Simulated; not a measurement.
# BRu5: from a guess to a relaxed structure, part 3 of 3

The task: take a trial cell of BRu5 to zero force and stress.

DFT PBE, scalar-relativistic, plane waves, PAW. The steps go on from the part before.

## Step 4: Spin check on a coarse mesh

File input.yaml:

```yaml
crystal:
  lattice:
    - [4.749065847, 0.0, 0.0]
    - [-2.3745329235, 4.1128116677, 0.0]
    - [0.0, 0.0, 4.6902697552]
  atoms:
    - { symbol: B, position: [0.0, 0.0, 0.0] }
    - { symbol: Ru, position: [0.5, 0.0, 0.5], spin: 1.0 }
    - { symbol: Ru, position: [0.5, 0.5, 0.5], spin: 1.0 }
    - { symbol: Ru, position: [0.0, 0.5, 0.5], spin: 1.0 }
    - { symbol: Ru, position: [0.3333333333, 0.6666666667, 0.0], spin: 1.0 }
    - { symbol: Ru, position: [0.6666666667, 0.3333333333, 0.0], spin: 1.0 }
basis:
  ecutwfc: 420
kpoints:
  mp_grid: { grid: [6, 6, 4] }
hamiltonian:
  xc: pbe
scf:
  occupations: { method: gaussian, width: 0.1 }
  lower_state_search: "off"
output:
  forces: true
  stress: true
  eigenvalues: true
  populations: true
magnetization:
  spin_polarized: true
```

Command:

```console
dft run input.yaml --threads 1 --pin off --max-ram 2560MiB --backend cpu --events-out ev --progress --plain --runs-dir out
```

Log, cut to the lines that bear on the results:

```text
[...]
SCF converged after 21 iterations
Magnetization: 0.0000 μB (41.5000 up, 41.5000 down)
Absolute magnetization: 0.0000 μB (∫|ρ↑−ρ↓|, with the PAW one-centre terms)
Spin contamination: 0.0000 ħ² per cell (⟨S²⟩ above its minimum at these occupations)
[...]
        0.000000      -0.027326       0.000000
        0.000000       0.000000       0.090577
  P = ⅓ Tr σ = 0.0120 GPa (0.120 kbar)
--- Band table (eV; the first three rows and the last of 42) ---
[...]
--- Löwdin populations: 6 sites ---
  site symbol       q [e]    m [muB]
     0      B      3.5000    -0.0000
     1     Ru     15.8306     0.0000
     2     Ru     15.8306     0.0000
     3     Ru     15.8306     0.0000
     4     Ru     15.8248     0.0000
     5     Ru     15.8248     0.0000
  spilling = 0.004318 (of n_electrons = 83.000000)
```

Run time: 23 s. Hardware: 1 thread of Intel Xeon at 2.70GHz, shared host; peak memory 0.46 GiB.

Site by site:

```
atom  Löwdin electrons
  B1              3.50
 Ru2             15.83
 Ru3             15.83
 Ru4             15.83
 Ru5             15.82
 Ru6             15.82
```

The Löwdin counts miss 0.36 of the 83 electrons, which the atomic orbitals do not span, so they are no charges.

The same cell is solved with trial moments on Ru. The largest site moment that stays is 0.00 μB and the cell's total 0.00 μB. The workflow keeps spin only above 0.25 μB on a site, so the next run goes without spin.

## Step 5: Full relaxation

The end of the coarse run is made exact in the group found at a tolerance of 0.06 Å and reduced to its primitive cell.

File input.yaml:

```yaml
crystal:
  lattice:
    - [4.749065847, 0.0, 0.0]
    - [-2.3745329235, 4.1128116677, 0.0]
    - [0.0, 0.0, 4.6902697552]
  atoms:
    - { symbol: B, position: [0.0, 0.0, 0.0] }
    - { symbol: Ru, position: [0.5, 0.0, 0.5] }
    - { symbol: Ru, position: [0.5, 0.5, 0.5] }
    - { symbol: Ru, position: [0.0, 0.5, 0.5] }
    - { symbol: Ru, position: [0.3333333333, 0.6666666667, 0.0] }
    - { symbol: Ru, position: [0.6666666667, 0.3333333333, 0.0] }
basis:
  ecutwfc: 420
kpoints:
  mp_grid: { grid: [12, 12, 8] }
hamiltonian:
  xc: pbe
scf:
  occupations: { method: gaussian, width: 0.1 }
output:
  forces: true
  stress: true
  eigenvalues: true
  write_density: true
  write_potential: true
  elf: true
  volumetric_format: npy
relax:
  adjacent_minimum: "off"
  f_tol: 0.01
  max_steps: 80
  cell: { stress_tol: 0.05 }
```

Command:

```console
dft run input.yaml --threads 1 --pin off --max-ram 2560MiB --backend cpu --events-out ev --progress --plain --runs-dir out
```

Log, cut to the lines that bear on the results:

```text
Warning: RAYON_NUM_THREADS=1 ignored (pool sized by the plan → 1); use --threads N
[...]
[... 4 set-up lines as earlier in the session ...]
[...]
Crystal: 6 atoms, lattice volume = 91.610 Å³
[...]
  cell:  # Å, volume = 91.5873 Å³
    - [4.75333971273106, 0.0, 0.0]
    - [-2.37666985636553, 4.116512944042525, 0.0]
    - [0.0, 0.0, 4.680656225670964]
  atoms:
    - { symbol: B, position: [7.415312569309318e-35, 1.2845063816127358e-35, 0.0] }
    - { symbol: Ru, position: [0.5, 1.0893914882032056e-35, 0.5] }
    - { symbol: Ru, position: [0.5, 0.5, 0.5] }
    - { symbol: Ru, position: [0.0, 0.5, 0.5] }
    - { symbol: Ru, position: [0.3333333333333333, 0.6666666666666667, 0.0] }
    - { symbol: Ru, position: [0.6666666666666667, 0.3333333333333333, 0.0] }
```

Run time: 89 s. Hardware: 1 thread of Intel Xeon at 2.70GHz, shared host; peak memory 0.6 GiB.

Step by step:

| step | E - E(step 1) (eV/cell) | largest force component (eV/Å) | pressure (GPa) | volume (Å³) |
| --- | --- | --- | --- | --- |
| 1 | 0.0000 | 0.0000 | -0.03 | 91.61 |
| 2 | -0.0004 | 0.0000 | 0.23 | 91.49 |
| 3 | -0.0005 | 0.0000 | 0.00 | 91.59 |
| 4 | -0.0005 | 0.0000 | 0.00 | 91.59 |

Step 1 is the start. Step 4 repeats the geometry before it on a plane-wave basis chosen anew for that cell, so its energy need not be comparable with the rows above.

|  | before | after | change |
| --- | --- | --- | --- |
| a (Å) | 4.749 | 4.753 | +0.1 % |
| b (Å) | 4.749 | 4.753 | +0.1 % |
| c (Å) | 4.690 | 4.681 | -0.2 % |
| volume (Å³/atom) | 15.27 | 15.26 | 0.0 % |
| shortest distance (Å) | 2.375 | 2.377 | +0.1 % |
| space group (0.01 Å) | P6/mmm | P6/mmm | same |

The run keeps the 24 symmetry operations of the start, so it could not have lowered the symmetry.

Density in a lattice plane of the grid's cell (edges 4.75 and 4.75 Å, at 0.000 of the third edge), which holds B and Ru.

Ten even steps from '0' (0.21 e/Å³) to '9' (9.97 e/Å³):
```
000000000000000000000000
000000000000000000000000
000000001122100000000000
000000024554210000000000
000001358885310000000000
000003689985200000000000
000025899973100000000000
000125898641000000000000
000124665310000000000000
000012321000000012321000
000000000000001356642100
000000000000014689852100
000000000000137999852000
000000000000258998630000
000000000001358885310000
000000000001245542000000
000000000000122110000000
000000000000000000000000
000000000000000000000000
000000000000000000000000
```
Columns run along the first of these edges and rows up along the second, over one cell in 24 and 20 even steps from the bottom left corner. Atoms in the plane (fractional): B at (0.00, 0.00), Ru at (0.33, 0.67), Ru at (0.67, 0.33).

ELF in the same plane.

Ten even steps from '0' (0.01) to '9' (0.82):
```
148997433233332335799830
689974222333322235899865
998642234565532235899999
986322467777642135799999
653224787678742235678887
432247863478632234455554
332368742577522333222233
332468756775323322222223
333468887753333223443223
332457775423332457775423
332234432233335778886433
332222222332357765786423
333222233322577524786323
445555443223687436874223
678887653224787678742235
999999753124677776422368
999999853223556543224689
656899853222333322247998
103899753323333233479984
004999643333333334699940
```
Columns run along the first of these edges and rows up along the second, over one cell in 24 and 20 even steps from the bottom left corner. Atoms in the plane (fractional): B at (0.00, 0.00), Ru at (0.33, 0.67), Ru at (0.67, 0.33).

Both are smooth fields of the valence electrons: close to the nuclei they are not physical.

The highest ELF values outside the cores: 0.82 in the shell around B, 0.8 Å from B.

## Step 6: Results

What follows sums up all 3 parts. Changes of volume or cell count from the first structure of part 1.

| quantity | value |
| --- | --- |
| symmetry at the end (tolerance 0.05 Å) | space group P6/mmm (No. 191) |
| conventional cell | a = 4.753 Å, b = 4.753 Å, c = 4.681 Å, α = 90.00°, β = 90.00°, γ = 120.00° |
| volume | 15.26 Å³/atom |
| energy over the elements | +1.27 eV/atom |
| gap on the mesh | none (metal) |

**Reading.** The space group P6/mmm (No. 191) is kept, and the volume per atom grows by 21.1 % from the first guess. With a positive formation energy it can't be a ground state. No finished test with a distortion of lower symmetry is shown, so the end may be a saddle point. Other magnetic orders were not searched.
